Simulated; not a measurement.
# MgC6: what a guessed cell relaxes into, part 2 of 2

The task: take a trial cell of MgC6 to zero force and stress.

DFT PBE+D3(BJ), scalar-relativistic, plane waves, PAW.

## 4. Full relaxation

The end of the coarse run is made exact in the group found at a tolerance of 0.06 Å and reduced to its primitive cell.

Input file input.yaml:

```yaml
crystal:
  lattice:
    - [4.364224185, 0.0, 0.0]
    - [-2.1821120925, 3.7795290121, 0.0]
    - [0.0, 0.0, 3.6915608226]
  atoms:
    - { symbol: Mg, position: [0.0, 0.0, 0.5] }
    - { symbol: C, position: [0.3352929607, 0.3352929607, 0.0] }
    - { symbol: C, position: [0.0, 0.6647070393, 0.0] }
    - { symbol: C, position: [0.6647070393, 0.0, 0.0] }
    - { symbol: C, position: [0.0, 0.3352929607, 0.0] }
    - { symbol: C, position: [0.6647070393, 0.6647070393, 0.0] }
    - { symbol: C, position: [0.3352929607, 0.0, 0.0] }
basis:
  ecutwfc: 420
kpoints:
  mp_grid: { grid: [12, 12, 10] }
hamiltonian:
  xc: pbe
  dispersion: d3bj
scf:
  occupations: { method: gaussian, width: 0.1 }
output:
  forces: true
  stress: true
  eigenvalues: true
relax:
  adjacent_minimum: "off"
  f_tol: 0.01
  max_steps: 80
  cell: { stress_tol: 0.05 }
```

Command:

```
dft run input.yaml --threads 1 --pin off --max-ram 2048MiB --backend cpu --events-out ev --progress --plain --runs-dir out
```

Log:

```text
Warning: RAYON_NUM_THREADS=1 ignored (pool sized by the plan → 1); use --threads N
Engine: dft, x86_64-unknown-linux-gnu
Pseudopotentials: kind: paw
Pseudopotential: Mg, paw, valence charge 10, recommended cutoff 420 eV (normal), Mg.paw
Pseudopotential: C, paw, valence charge 4, recommended cutoff 420 eV (normal), C.paw
Functional definition: PBE
  parameter kappa = 0.804
  parameter beta = 0.06672455060314922
  exchange = pbe_x(kappa = kappa, mu = beta*pi^2/3)
  correlation = pbe_c(beta = beta)
Crystal: 7 atoms, lattice volume = 60.891 Å³
Basis set: ecut = 420 eV, 1183 PW (Γ), exchange–correlation on 60×60×50 points (8 copies of the dense FFT grid, shifted against one another)
Bands: 24, of which v1, the nominal top of the filled ones, is band 17 counted from 1 (16 counted from 0)
Symmetry: 24 space group operations
Space group: P6/mmm (ITA 191), of the structure as read, at distance tolerance 3.9e-5 Å
k-points: 114 of 1440
Non-local potential: Mg, projectors of the file, l = 0: 3, l = 1: 2, l = 2: 1
Non-local potential: C, projectors of the file, l = 0: 2, l = 1: 2, l = 2: 1
PAW form: soft (Blöchl's): semilocal exchange-correlation on the pseudo side does not see the compensation charge
PAW one-centre angular grid: Mg, 110 points (default); XC on 64 Gauss nodes
PAW one-centre angular grid: C, 110 points (default); XC on 64 Gauss nodes
Initial density: superposition of atomic densities (neutral atoms: chi_scale 0, normalization atom), corrected by the library's trained network
Initial wavefunctions: pseudopotential atomic-orbital guess
Functional: x = pbe(κ = 0.804, μ = 0.2195149727645171), c = pbe(β = 0.06672455060314922)
SCF iter   1: F=—  HF=-3428.804654 eV  |F-HF|=—  |Δ(HF+E_count)|=         —  Δρ=5.60e-3  dr2=1.59e-2  ethr=1.77e-3  ⟨swp⟩=6.0  Hψ=13560  notcnv=0  defer=17
preconditioner: auto → LDOS  [metal: Δε(μ)=0.012 eV  Ē_g=14.949 eV  σ=0.100 eV  W_gap=0.07  n_scr=20 (ndim 8)  ℏωp=24.3 eV  f_vac=0.031  D(μ)=0.94/eV (n_scr^D=6)  β→1.0]
SCF iter   2: F=—  HF=-3428.804828 eV  |F-HF|=—  |Δ(HF+E_count)|=   1.74e-4  Δρ=1.40e-3  dr2=1.13e-3  ethr=4.67e-5  ⟨swp⟩=2.3  Hψ=5485  notcnv=0  defer=113
preconditioner: auto → Kerker (q_TF=auto, 2.476 Å⁻¹)  [metal: Δε(μ)=0.041 eV  Ē_g=14.935 eV  σ=0.100 eV  W_gap=0.23  n_scr=20 (ndim 8)  ℏωp=24.3 eV  f_vac=0.025  D(μ)=0.91/eV (n_scr^D=0)  β→0.5]
SCF iter   3: F=—  HF=-3428.804487 eV  |F-HF|=—  |Δ(HF+E_count)|=   3.41e-4  Δρ=4.95e-4  dr2=1.21e-4  ethr=3.33e-6  ⟨swp⟩=2.0  Hψ=3692  notcnv=0  defer=113
SCF iter   4: F=—  HF=-3428.804562 eV  |F-HF|=—  |Δ(HF+E_count)|=   7.49e-5  Δρ=7.62e-5  dr2=5.37e-6  ethr=3.57e-7  ⟨swp⟩=2.0  Hψ=3881  notcnv=0  defer=113
SCF iter   5: F=—  HF=-3428.804592 eV  |F-HF|=—  |Δ(HF+E_count)|=   2.98e-5  Δρ=2.17e-5  dr2=4.23e-7  ethr=1.58e-8  ⟨swp⟩=2.1  Hψ=3954  notcnv=0  defer=113
SCF iter   6: F=-3428.804592 eV  HF=-3428.804592 eV  |F-HF|=2.29e-8  |Δ(HF+E_count)|=   4.78e-8  Δρ=7.89e-6  dr2=3.04e-8  ethr=2.94e-10  ⟨swp⟩=10.0  Hψ=13963  notcnv=0
SCF 1 converged in 6 iterations: F = -3428.804592 eV  dr2 = 3.04e-8
relax step   1: F+E_penalty+E_count = -3428.80459176 eV  Δ(F+E_penalty+E_count) = +0.000e0 eV  max|allowed force component| = 1.667e-2 eV/Å  Δτ_max = 0.0000 Å  P = +0.146 GPa  Ω = 60.891 Å³  (6 SCF iters, dr2 threshold 1.00e-7 eV, accepted)
Crystal: 7 atoms, lattice volume = 61.241 Å³
Initial density: handed on by an earlier stage of this run
Initial wavefunctions: those handed on with the density
iter 1 solved again at ethr=2.08e-6 eV; its pass at ethr=3.10e-3 eV (dr2=7.07e-4 eV) is discarded
SCF iter   1: F=—  HF=-3428.810422 eV  |F-HF|=—  |Δ(HF+E_count)|=         —  Δρ=1.15e-3  dr2=6.39e-4  ethr=2.08e-6  ⟨swp⟩=3.0  Hψ=15866  notcnv=0
preconditioner: auto → LDOS  [metal: Δε(μ)=0.041 eV  Ē_g=14.912 eV  σ=0.100 eV  W_gap=0.23  n_scr=20 (ndim 8)  ℏωp=24.2 eV  f_vac=0.027  D(μ)=0.99/eV (n_scr^D=8)  β→1.0]
SCF iter   2: F=—  HF=-3428.810373 eV  |F-HF|=—  |Δ(HF+E_count)|=   4.90e-5  Δρ=2.82e-4  dr2=8.07e-5  ethr=1.88e-6  ⟨swp⟩=2.0  Hψ=3821  notcnv=0
SCF iter   3: F=—  HF=-3428.810376 eV  |F-HF|=—  |Δ(HF+E_count)|=   3.43e-6  Δρ=1.66e-4  dr2=2.84e-5  ethr=2.37e-7  ⟨swp⟩=2.0  Hψ=4013  notcnv=0
SCF iter   4: F=-3428.810367 eV  HF=-3428.810366 eV  |F-HF|=3.47e-7  |Δ(HF+E_count)|=   9.79e-6  Δρ=2.19e-5  dr2=3.11e-7  ethr=2.06e-9  ⟨swp⟩=5.6  Hψ=14887  notcnv=0
SCF 2 converged in 4 iterations: F = -3428.810367 eV  dr2 = 3.11e-7
relax step   2: F+E_penalty+E_count = -3428.81036671 eV  Δ(F+E_penalty+E_count) = -5.775e-3 eV  max|allowed force component| = 6.924e-3 eV/Å  Δτ_max = 0.0004 Å  P = +0.270 GPa  Ω = 61.241 Å³  energy of the carried Pulay correction = -1.113e-3 eV  (4 SCF iters, dr2 threshold 7.00e-7 eV, accepted)
Crystal: 7 atoms, lattice volume = 61.928 Å³
Basis set: ecut = 420 eV, 1195 PW (Γ), exchange–correlation on 60×60×50 points (8 copies of the dense FFT grid, shifted against one another)
iter 1 solved again at ethr=9.33e-6 eV; its pass at ethr=3.10e-3 eV (dr2=3.17e-3 eV) is discarded
SCF iter   1: F=—  HF=-3428.813962 eV  |F-HF|=—  |Δ(HF+E_count)|=         —  Δρ=2.10e-3  dr2=3.23e-3  ethr=9.33e-6  ⟨swp⟩=2.0  Hψ=16808  notcnv=0
preconditioner: auto → LDOS  [metal: Δε(μ)=0.056 eV  Ē_g=14.847 eV  σ=0.100 eV  W_gap=0.30  n_scr=20 (ndim 8)  ℏωp=24.1 eV  f_vac=0.030  D(μ)=1.24/eV (n_scr^D=8)  β→1.0]
SCF iter   2: F=—  HF=-3428.813317 eV  |F-HF|=—  |Δ(HF+E_count)|=   6.45e-4  Δρ=5.61e-4  dr2=2.54e-4  ethr=9.33e-6  ⟨swp⟩=2.0  Hψ=3781  notcnv=0
SCF iter   3: F=—  HF=-3428.813380 eV  |F-HF|=—  |Δ(HF+E_count)|=   6.30e-5  Δρ=2.97e-4  dr2=9.11e-5  ethr=7.46e-7  ⟨swp⟩=2.0  Hψ=4000  notcnv=0
SCF iter   4: F=—  HF=-3428.813348 eV  |F-HF|=—  |Δ(HF+E_count)|=   3.18e-5  Δρ=4.13e-5  dr2=1.29e-6  ethr=2.68e-7  ⟨swp⟩=2.0  Hψ=3974  notcnv=0
SCF iter   5: F=-3428.813349 eV  HF=-3428.813349 eV  |F-HF|=4.45e-8  |Δ(HF+E_count)|=   1.22e-6  Δρ=6.89e-6  dr2=2.57e-8  ethr=2.06e-9  ⟨swp⟩=7.4  Hψ=13256  notcnv=0
SCF 3 converged in 5 iterations: F = -3428.813349 eV  dr2 = 2.57e-8
relax step   3: F+E_penalty+E_count = -3428.81334937 eV  Δ(F+E_penalty+E_count) = -2.983e-3 eV  max|allowed force component| = 1.753e-3 eV/Å  Δτ_max = 0.0005 Å  P = -0.134 GPa  Ω = 61.928 Å³  energy of the carried Pulay correction = -3.281e-3 eV  (5 SCF iters, dr2 threshold 7.00e-7 eV, accepted)
[... 8 lines left out ...]
relax step   4: F+E_penalty+E_count = -3428.81118725 eV  Δ(F+E_penalty+E_count) = +2.162e-3 eV  max|allowed force component| = 1.873e-2 eV/Å  Δτ_max = 0.0001 Å  P = +1.994 GPa  Ω = 61.761 Å³  energy of the carried Pulay correction = -2.756e-3 eV  (4 SCF iters, dr2 threshold 4.29e-7 eV, rejected (line search))
[... 11 lines left out ...]
relax step   5: F+E_penalty+E_count = -3428.81347002 eV  Δ(F+E_penalty+E_count) = -1.206e-4 eV  max|allowed force component| = 5.366e-5 eV/Å  Δτ_max = 0.0001 Å  P = +0.023 GPa  Ω = 62.003 Å³  energy of the carried Pulay correction = -3.516e-3 eV  (7 SCF iters, accepted)
[... 8 lines left out ...]
relax step   6: F+E_penalty+E_count = -3428.81322468 eV  Δ(F+E_penalty+E_count) = +2.453e-4 eV  max|allowed force component| = 5.845e-4 eV/Å  Δτ_max = 0.0001 Å  P = +0.022 GPa  Ω = 62.116 Å³  energy of the carried Pulay correction = -3.870e-3 eV  (4 SCF iters, dr2 threshold 1.41e-7 eV, accepted)
[... 9 lines left out ...]
relax step   7: F+E_penalty+E_count = -3428.81907650 eV  Δ(F+E_penalty+E_count) = -5.852e-3 eV  max|allowed force component| = 7.302e-4 eV/Å  Δτ_max = 0.0000 Å  P = +0.142 GPa  Ω = 62.116 Å³  stress off target by 3.47e-1 GPa  SCF on the basis re-selected at this cell (its energy is not comparable with the rows above)  (4 SCF iters)
[... 10 lines left out ...]
relax step   8: F+E_penalty+E_count = -3428.81870658 eV  Δ(F+E_penalty+E_count) = +3.699e-4 eV  max|allowed force component| = 1.101e-5 eV/Å  Δτ_max = 0.0001 Å  P = +0.051 GPa  Ω = 62.271 Å³  energy of the carried Pulay correction = -5.692e-4 eV  (4 SCF iters, dr2 threshold 3.00e-7 eV, accepted)
[... 8 lines left out ...]
relax step   9: F+E_penalty+E_count = -3428.81864060 eV  Δ(F+E_penalty+E_count) = +6.598e-5 eV  max|allowed force component| = 9.013e-5 eV/Å  Δτ_max = 0.0000 Å  P = -0.003 GPa  Ω = 62.292 Å³  energy of the carried Pulay correction = -6.377e-4 eV  (4 SCF iters, dr2 threshold 9.54e-9 eV, accepted)
iter 1 solved again at ethr=1.79e-8 eV; its pass at ethr=3.10e-3 eV (dr2=6.08e-6 eV) is discarded
SCF iter   1: F=—  HF=-3428.819255 eV  |F-HF|=—  |Δ(HF+E_count)|=         —  Δρ=2.39e-5  dr2=3.98e-8  ethr=1.79e-8  ⟨swp⟩=4.2  Hψ=22223  notcnv=0
preconditioner: auto → LDOS  [metal: Δε(μ)=0.047 eV  Ē_g=14.825 eV  σ=0.100 eV  W_gap=0.26  n_scr=20 (ndim 8)  ℏωp=24.0 eV  f_vac=0.024  D(μ)=1.29/eV (n_scr^D=8)  β→1.0]
SCF iter   2: F=—  HF=-3428.819286 eV  |F-HF|=—  |Δ(HF+E_count)|=   3.06e-5  Δρ=1.90e-6  dr2=2.06e-9  ethr=1.17e-10  ⟨swp⟩=2.3  Hψ=4744  notcnv=0
SCF iter   3: F=—  HF=-3428.819286 eV  |F-HF|=—  |Δ(HF+E_count)|=  1.94e-10  Δρ=6.40e-7  dr2=3.30e-10  ethr=6.04e-12  ⟨swp⟩=2.1  Hψ=4260  notcnv=0
SCF iter   4: F=-3428.819286 eV  HF=-3428.819286 eV  |F-HF|=9.09e-13  |Δ(HF+E_count)|=  9.19e-11  Δρ=1.18e-7  dr2=6.02e-12  ethr=1.00e-12  ⟨swp⟩=7.0  Hψ=12167  notcnv=0
SCF 10 converged in 4 iterations: F = -3428.819286 eV  dr2 = 6.02e-12
relax step  10: F+E_penalty+E_count = -3428.81928564 eV  Δ(F+E_penalty+E_count) = -6.450e-4 eV  max|allowed force component| = 1.454e-4 eV/Å  Δτ_max = 0.0000 Å  P = +0.003 GPa  Ω = 62.292 Å³  stress off target by 2.00e-2 GPa  SCF on the basis re-selected at this cell (its energy is not comparable with the rows above)  (4 SCF iters)
basis re-selected at this cell: Δ(F+E_penalty+E_count) = -6.450e-4 eV, ΔP = +0.006 GPa vs the last step (what re-selecting the basis moved, of the pressure what is left beyond the Pulay correction that the steps carried, after the strain that the cell walked since its last selection, with what the two solves' SCF thresholds leave and, on support functions, any second-order correction that the steps lacked; it is no measure of the basis error at this ecutwfc). This SCF's stress stands 2.00e-2 GPa from its target on what of the cell is left free (relax.cell.stress_tol is 5.00e-2 GPa) and its largest allowed force component is 1.45e-4 eV/Å (relax.f_tol is 1.00e-2 eV/Å): within both
SCF converged after 4 iterations
Free energy (F): -3428.819286 eV
Harris-Foulkes:  -3428.819286 eV  (|F-HF|=9.09e-13)
Internal energy: -3428.812821 eV  (E = F + TS)
E sigma→0 (E₀):  -3428.816053 eV
Entropy (-TS):   -0.006465 eV (-0.924 meV/atom)
Fermi energy:    10.193919 eV
--- Per-component energies (eV) ---
  E_band       = -337.533716
  E_kinetic    = 629.972360
  E_local      = -2395.929952  (includes V_loc(G=0)·N_el)
  E_nonlocal   = 256.461675
  E_hartree    = 819.738330
  E_xc         = -320.070694
  E_vxc        = -398.405836  (∫ρ·V_xc dr)
  E_paw        = -888.567997  (= ΣΔE_a)
  E_vpaw       = -69.108642  (= ΣTr[D̂ρ^β])
  E_aug_tail   = 0.000038  (compensation charges beyond the density's cutoff)
  E_ewald      = -1529.229662
  E_disp       = -1.186918  (pairwise vdW)
  E_smearing   = -0.006465  (= −TS)
  E_closure    = -0.000000  (closes the sum)
  Σ components = -3428.819286   (vs F -3428.819286, Δ=0.00e0)
--- Forces (eV/Å), atoms counted from 1 ---
  atom   1  Mg     0.00000000     0.00000000     0.00000000
  atom   2  C      0.00007269     0.00012590    -0.00000000
  atom   3  C      0.00007269    -0.00012590     0.00000000
  atom   4  C     -0.00014538     0.00000000    -0.00000000
  atom   5  C     -0.00007269     0.00012590     0.00000000
  atom   6  C     -0.00007269    -0.00012590     0.00000000
  atom   7  C      0.00014538    -0.00000000     0.00000000
  max |Σ_I F_I| component: 5.20e-18 eV/Å
--- Stress (GPa, compression-positive) ---
       -0.005353      -0.000000       0.000000
       -0.000000      -0.005353       0.000000
        0.000000       0.000000       0.019990
  P = ⅓ Tr σ = 0.0031 GPa (0.031 kbar)
--- Band table (eV; the first three rows and the last of 114) ---
  k-point 0: bands = ["-67.5063", "-34.2761", "-34.2596", "-34.2596", "-10.8348", "-4.1895", "-4.1895", "-3.8026", "-3.8026", "-2.0728", "-1.4759", "1.1111", "5.6000", "5.6000", "7.9403", "7.9403", "8.6040", "8.6040", "9.1784", "16.2026", "16.2026", "16.8648", "16.8648", "17.8462"]
  k-point 1: bands = ["-67.5062", "-34.2766", "-34.2596", "-34.2596", "-10.8165", "-4.1832", "-4.1832", "-3.7939", "-3.7939", "-2.0621", "-1.4700", "0.9294", "5.6020", "5.6020", "7.8344", "7.8344", "8.4970", "8.4970", "9.5658", "16.2630", "16.2630", "17.0999", "17.0999", "17.6388"]
  k-point 2: bands = ["-67.5062", "-34.2778", "-34.2595", "-34.2595", "-10.7679", "-4.1663", "-4.1663", "-3.7705", "-3.7705", "-2.0338", "-1.4544", "0.4991", "5.6062", "5.6062", "7.5759", "7.5759", "8.2342", "8.2342", "10.6027", "16.3287", "16.3287", "16.7760", "17.8543", "17.8543"]
  k-point 113: bands = ["-67.5061", "-34.2809", "-34.2595", "-34.2595", "-8.4115", "-7.9764", "-7.9764", "-0.9552", "-0.9552", "-0.8989", "2.1613", "2.8345", "2.8345", "2.8578", "2.8578", "3.1540", "11.9539", "11.9539", "12.2328", "15.3852", "15.5252", "15.5252", "17.0200", "17.0928"]
--- Relaxed structure (8 steps of the walk, 7 accepted, 2 SCFs on fresh bases) ---
  F+E_penalty+E_count = -3428.81928564 eV   max|allowed force component| = 1.454e-4 eV/Å   (the final SCF, on the basis selected at the relaxed cell)
  cell:  # Å, volume = 62.2918 Å³
    - [4.352547536720973, -7.121552738734758e-35, 0.0]
    - [-2.1762737683604865, 3.7694167379797445, 0.0]
    - [0.0, 0.0, 3.7967590582820256]
  atoms:
    - { symbol: Mg, position: [-4.1259955927728656e-21, 4.114032401348894e-21, 0.5] }
    - { symbol: C, position: [0.33503409023832076, 0.33503409023832076, 0.0] }
    - { symbol: C, position: [5.551115123125783e-17, 0.6649659097616792, 0.0] }
    - { symbol: C, position: [0.6649659097616791, 4.114032401348915e-21, 0.0] }
    - { symbol: C, position: [0.0, 0.33503409023832076, 0.0] }
    - { symbol: C, position: [0.6649659097616791, 0.6649659097616792, 0.0] }
    - { symbol: C, position: [0.33503409023832076, 4.1140324013488895e-21, 0.0] }
```

Run time: 50 s. Hardware: 1 thread of Intel Xeon 6975P-C (Granite Rapids), shared host; peak memory 0.45 GiB.

Step by step:

```
step  E - E(step 1) (eV/cell)  largest force component (eV/Å)  pressure (GPa)  volume (Å³)
   1                   0.0000                          0.0167            0.15        60.89
   2                  -0.0058                          0.0069            0.27        61.24
   3                  -0.0088                          0.0018           -0.13        61.93
   4                  -0.0066                          0.0187            1.99        61.76
   5                  -0.0089                          0.0001            0.02        62.00
   6                  -0.0086                          0.0006            0.02        62.12
   7                  -0.0145                          0.0007            0.14        62.12
   8                  -0.0141                          0.0000            0.05        62.27
   9                  -0.0140                          0.0001            0.00        62.29
  10                  -0.0147                          0.0001            0.00        62.29
```

Step 1 is the start. Steps 7, 10 each repeat the geometry before them on a plane-wave basis chosen anew, so the energy can jump there without any move. Step 4 was tried and not accepted.

|  | before | after | change |
| --- | --- | --- | --- |
| a (Å) | 4.364 | 4.353 | -0.3 % |
| b (Å) | 4.364 | 4.353 | -0.3 % |
| c (Å) | 3.692 | 3.797 | +2.8 % |
| volume (Å³/atom) | 8.70 | 8.90 | +2.3 % |
| shortest distance (Å) | 1.438 | 1.436 | -0.1 % |
| space group (0.01 Å) | P6/mmm | P6/mmm | same |

Forces and stress were held to the start's 24 operations: a distortion of lower symmetry was not tested.

## 5. A run with other settings

Input file input.yaml:

```yaml
crystal:
  lattice:
    - [4.3525475367, 0.0, 0.0]
    - [-2.1762737684, 3.769416738, 0.0]
    - [0.0, 0.0, 3.7967590583]
  atoms:
    - { symbol: Mg, position: [0.0, 0.0, 0.5] }
    - { symbol: C, position: [0.3350340902, 0.3350340902, 0.0] }
    - { symbol: C, position: [0.0, 0.6649659098, 0.0] }
    - { symbol: C, position: [0.6649659098, 0.0, 0.0] }
    - { symbol: C, position: [0.0, 0.3350340902, 0.0] }
    - { symbol: C, position: [0.6649659098, 0.6649659098, 0.0] }
    - { symbol: C, position: [0.3350340902, 0.0, 0.0] }
basis:
  ecutwfc: 420
kpoints:
  mp_grid: { grid: [12, 12, 10] }
hamiltonian:
  xc: pbe
  dispersion: d3bj
scf:
  occupations: { method: gaussian, width: 0.1 }
  convergence: { dr2_threshold: 0.0001 }
output:
  forces: true
  eigenvalues: true
  stress: true
```

Command:

```
dft run input.yaml --threads 1 --pin off --max-ram 2048MiB --backend cpu --events-out ev --progress --plain --runs-dir out
```

Log, shortened:

```text
Warning: scf.convergence.dr2_threshold = 1e-4 eV is looser than this run's default, which is 1e-7 eV or tighter. The error in the forces grows as the threshold's square root, so leave the key out unless less accurate forces are enough
Warning: output.stress: scf.convergence.dr2_threshold = 1e-4 eV is looser than the 7e-10 eV advised for a printed stress (1e-10 eV for each atom of the cell: 7). What an SCF threshold leaves in a stress goes as its square root, and in the free energy as the threshold itself, and one [...]
Warning: RAYON_NUM_THREADS=1 ignored (pool sized by the plan → 1); use --threads N
[...]
Pseudopotentials: kind: paw
Pseudopotential: Mg, paw, valence charge 10, recommended cutoff 420 eV (normal), Mg.paw
Pseudopotential: C, paw, valence charge 4, recommended cutoff 420 eV (normal), C.paw
Functional definition: PBE
[...]
Crystal: 7 atoms, lattice volume = 62.292 Å³
Basis set: ecut = 420 eV, 1207 PW (Γ), exchange–correlation on 60×60×54 points (8 copies of the dense FFT grid, shifted against one another)
Bands: 24, of which v1, the nominal top of the filled ones, is band 17 counted from 1 (16 counted from 0)
[...]
k-points: 114 of 1440
[...]
SCF iter   1: F=—  HF=-3428.819899 eV  |F-HF|=—  |Δ(HF+E_count)|=         —  Δρ=5.13e-3  dr2=1.56e-2  ethr=1.77e-3  ⟨swp⟩=6.0  Hψ=13656  notcnv=0  defer=13
[...]
SCF iter   6: F=-3428.819286 eV  HF=-3428.819286 eV  |F-HF|=2.48e-9  |Δ(HF+E_count)|=   6.04e-8  Δρ=2.43e-6  dr2=1.57e-9  ethr=5.52e-10  ⟨swp⟩=5.9  Hψ=10031  notcnv=0
[...]
SCF converged after 6 iterations
Free energy (F): -3428.819286 eV
[...]
E sigma→0 (E₀):  -3428.816053 eV
Entropy (-TS):   -0.006465 eV (-0.924 meV/atom)
Fermi energy:    10.193914 eV
[...]
--- Forces (eV/Å), atoms counted from 1 ---
  atom   1  Mg     0.00000000    -0.00000000     0.00000000
  atom   2  C      0.00008278     0.00014339     0.00000000
  atom   3  C      0.00008278    -0.00014339     0.00000000
  atom   4  C     -0.00016557    -0.00000000     0.00000000
  atom   5  C     -0.00008278     0.00014339     0.00000000
  atom   6  C     -0.00008278    -0.00014339     0.00000000
  atom   7  C      0.00016557     0.00000000     0.00000000
[...]
--- Stress (GPa, compression-positive) ---
       -0.005490      -0.000000       0.000000
        0.000000      -0.005490       0.000000
        0.000000       0.000000       0.019671
  P = ⅓ Tr σ = 0.0029 GPa (0.029 kbar)
--- Band table (eV; the first three rows and the last of 114) ---
[... band rows left out ...]
[...]
```

It took 4.4 s on 1 thread of Intel Xeon 6975P-C (Granite Rapids), shared host; peak memory 0.43 GiB.

## 6. A look at that input

The run converged and reported no error, with warnings (force scf threshold loose, stress scf threshold loose). Its log warns: «scf.convergence.dr2_threshold = 1e-4 eV is looser than this run's default, which is 1e-7 eV or tighter. The error in the forces grows as the threshold's square root ...»

The threshold asked is loose, but the program put off the close and ended at dr2 = 1.6e-9, so little accuracy was lost here.

To undo it: delete scf.convergence.dr2_threshold (the default then holds).

| run | ending | energy change | pressure (GPa) | gap (eV) | force (eV/Å) | cycles | time |
| --- | --- | --- | --- | --- | --- | --- | --- |
| step 4 | converged | 0 | 0.0 | 0.00 | 0.00 | - | 50 s |
| altered | converged | 0.0 meV/atom | 0.0 | 0.00 | 0.00 | 6 | 4.4 s |

With the changed convergence setting the energy agrees within 0.5 meV/atom.

## 7. What came out

This closing draws on all 2 parts. Changes of volume or cell count from the first structure of part 1.

| quantity | value |
| --- | --- |
| symmetry at the end (tolerance 0.05 Å) | space group P6/mmm (No. 191) |
| conventional cell | a = 4.353 Å, b = 4.353 Å, c = 3.797 Å, α = 90.00°, β = 90.00°, γ = 120.00° |
| volume | 8.90 Å³/atom |
| energy over the elements | +0.26 eV/atom |
| gap on the mesh | none (metal) |

What this shows: The space group P6/mmm (No. 191) is kept, and the volume per atom grows by 42.6 % from the first guess. With a positive formation energy it can't be a ground state. No finished test with a distortion of lower symmetry is shown, so the end may be a saddle point.
